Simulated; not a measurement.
**C3H9BO3 (SMILES COB(OC)OC): HF/6-31G(d) (spherical functions)**

Aim: the vertical ionisation energy of C3H9BO3 at HF/6-31G* (spherical functions), from 2 runs. 

The results are computed with an electronic-structure code.

54 further runs of the same task are left out: 54 set aside as unsound or not needed. Runs told in other sessions of the task aren't counted.

## Step 1: Starting point

C3H9BO3: 16 atoms, total charge 0, spin state singlet. SMILES: `COB(OC)OC`. The coordinates come from a PBE0-D4/def2-TZVP relaxation.

Bond lengths: C1–O2 1.412 Å, O2–B3 1.363 Å, B3–O4 1.363 Å, O4–C5 1.412 Å, B3–O6 1.363 Å, O6–C7 1.412 Å, C1–H8 1.093 Å, C1–H9 1.093 Å, C1–H10 1.090 Å, C5–H11 1.093 Å, C5–H12 1.090 Å, C5–H13 1.093 Å, C7–H14 1.090 Å, C7–H15 1.093 Å, C7–H16 1.093 Å. Some angles: C1–O2–B3 120.2°, O2–B3–O4 120.0°, O2–B3–O6 120.0°, O4–B3–O6 120.0°, B3–O4–C5 120.2°, B3–O6–C7 120.2°, O2–C1–H8 111.3°, O2–C1–H9 111.3°, O2–C1–H10 107.6°, O4–C5–H11 111.3°.

## Step 2: The energy at HF/6-31G(d) (spherical functions)

Contents of run.yaml:

```yaml
crystal:
  periodic: [false, false, false]
  atoms:
    - {symbol: C, position_ang: [1.447870, -1.887560, -0.352660]}
    - {symbol: O, position_ang: [0.682100, -1.066760, 0.503320]}
    - {symbol: B, position_ang: [-0.000010, -0.000060, 0.000010]}
    - {symbol: O, position_ang: [0.055870, 0.276970, -1.332890]}
    - {symbol: C, position_ang: [-0.649010, 1.381340, -1.858490]}
    - {symbol: O, position_ang: [-0.737990, 0.789670, 0.829590]}
    - {symbol: C, position_ang: [-0.798850, 0.506220, 2.211120]}
    - {symbol: H, position_ang: [0.822960, -2.352490, -1.119780]}
    - {symbol: H, position_ang: [2.235300, -1.315710, -0.850730]}
    - {symbol: H, position_ang: [1.903440, -2.666920, 0.258790]}
    - {symbol: H, position_ang: [-1.723480, 1.287510, -1.680110]}
    - {symbol: H, position_ang: [-0.465400, 1.408420, -2.932900]}
    - {symbol: H, position_ang: [-0.306990, 2.318880, -1.412170]}
    - {symbol: H, position_ang: [-1.437640, 1.258810, 2.674120]}
    - {symbol: H, position_ang: [0.193290, 0.546900, 2.668450]}
    - {symbol: H, position_ang: [-1.221450, -0.485240, 2.394340]}
basis:
  gaussian: {orbitals: 6-31G_st_-spherical.json}
hamiltonian: {xc: hf}
accuracy: high
output: {orbitals: {seedname: orbitals}}
```

The basis set 6-31G* is read from a file made from the Basis Set Exchange's data (not shown).

Command:

```sh
dft run run.yaml --threads 1 --pin off --max-ram 3480MiB --events-out events.jsonl --progress --plain --runs-dir runs
```

What it wrote:

```text
Warning: RAYON_NUM_THREADS=1 ignored (pool sized by the plan → 1); use --threads N
Functional definition: HF
  name "HF"
  exchange = exact_x
  correlation = 0
2911 factors; integrals over basis functions are off by at most 7.8e-9 eV
mean field evaluation 1: about -10016.7375 eV, gradient 4.1e1 eV
mean field evaluation 2: about -10016.8754 eV, gradient 4.1e1 eV
mean field evaluation 4: about -10020.4904 eV, gradient 4.2e0 eV
mean field evaluation 8: about -10020.5357 eV, gradient 1.2e-1 eV
mean field -10020.53573153 eV, -368.2478959707 hartree, gradient 3.4e-8 eV, S^2 0.000000; 0 other end points of the search recorded, 0 dependent functions left out
reference -10020.53573153 eV, -368.2478959707 hartree; 28, 28 occupied and 88, 88 virtual orbitals, 2911 factors
Total energy: -10020.53573153 eV, -368.2478959707 hartree
```

Wall time 6.9 s (1 thread of Arm Neoverse V1, shared host); peak memory 0.43 GiB.

## Step 3: The doublet cation

Contents of job.yaml:

```yaml
crystal:
  periodic: [false, false, false]
  atoms:
    - {symbol: C, position_ang: [1.447870, -1.887560, -0.352660]}
    - {symbol: O, position_ang: [0.682100, -1.066760, 0.503320]}
    - {symbol: B, position_ang: [-0.000010, -0.000060, 0.000010]}
    - {symbol: O, position_ang: [0.055870, 0.276970, -1.332890]}
    - {symbol: C, position_ang: [-0.649010, 1.381340, -1.858490]}
    - {symbol: O, position_ang: [-0.737990, 0.789670, 0.829590]}
    - {symbol: C, position_ang: [-0.798850, 0.506220, 2.211120]}
    - {symbol: H, position_ang: [0.822960, -2.352490, -1.119780]}
    - {symbol: H, position_ang: [2.235300, -1.315710, -0.850730]}
    - {symbol: H, position_ang: [1.903440, -2.666920, 0.258790]}
    - {symbol: H, position_ang: [-1.723480, 1.287510, -1.680110]}
    - {symbol: H, position_ang: [-0.465400, 1.408420, -2.932900]}
    - {symbol: H, position_ang: [-0.306990, 2.318880, -1.412170]}
    - {symbol: H, position_ang: [-1.437640, 1.258810, 2.674120]}
    - {symbol: H, position_ang: [0.193290, 0.546900, 2.668450]}
    - {symbol: H, position_ang: [-1.221450, -0.485240, 2.394340]}
basis:
  gaussian:
    orbitals: 6-31G_st_-spherical.json
total_charge: 1
magnetization:
  spin_polarized: true
  initial_magnetization: 1
hamiltonian:
  xc: hf
accuracy: high
output: {orbitals: {seedname: orbitals}}
```

The basis set 6-31G* is read from a file made from the Basis Set Exchange's data (not shown).

Command:

```sh
dft run job.yaml --threads 1 --pin off --max-ram 3480MiB --events-out events.jsonl --progress --plain --runs-dir runs
```

What it wrote:

```text
Warning: RAYON_NUM_THREADS=1 ignored (pool sized by the plan → 1); use --threads N
[... 4 set-up lines as earlier in the session ...]
2909 factors; integrals over basis functions are off by at most 7.8e-9 eV
mean field evaluation 1: about -10003.4692 eV, gradient 3.6e1 eV
mean field evaluation 2: about -10003.6054 eV, gradient 3.6e1 eV
mean field evaluation 4: about -10009.8477 eV, gradient 4.6e0 eV
mean field evaluation 8: about -10010.7633 eV, gradient 8.0e-1 eV
mean field evaluation 16: about -10010.7834 eV, gradient 6.9e-4 eV
mean field evaluation 32: about -10010.5106 eV, gradient 9.4e-1 eV
mean field evaluation 64: about -10010.4091 eV, gradient 2.7e-1 eV
mean field evaluation 96: about -10003.6042 eV, gradient 3.6e1 eV
mean field evaluation 128: about -10008.0579 eV, gradient 9.7e-1 eV
mean field -10010.78335632 eV, -367.8895027922 hartree, gradient 2.2e-8 eV, S^2 0.763474; 2 other end points of the search recorded, 0 dependent functions left out
reference -10010.78335632 eV, -367.8895027922 hartree; 28, 27 occupied and 88, 89 virtual orbitals, 2909 factors
Total energy: -10010.78335632 eV, -367.8895027922 hartree
```

Run time: 26 s. Hardware: 1 thread of Arm Neoverse V1, shared host; peak memory 0.63 GiB.

## Step 4: Results

At HF/6-31G* (spherical functions):

| quantity | value |
| --- | --- |
| singlet C3H9BO3: total energy | -368.24790 Eh |
| singlet C3H9BO3: HOMO energy | -11.99 eV |
| singlet C3H9BO3: LUMO energy | 6.64 eV |
| singlet C3H9BO3: HOMO–LUMO gap | 18.63 eV |
| doublet cation: total energy | -367.88950 Eh |
| doublet cation: HOMO energy (highest over α and β) | -16.59 eV |
| doublet cation: LUMO energy (lowest over α and β) | -7.39 eV |
| doublet cation: ⟨S²⟩ | 0.763 |
| vertical ionisation energy (to the doublet cation) | 9.752 eV |

Removing an electron at fixed nuclei costs 9.75 eV (941 kJ/mol). −ε(HOMO) before ionisation, 11.99 eV, is 2.24 eV above this ionisation energy.
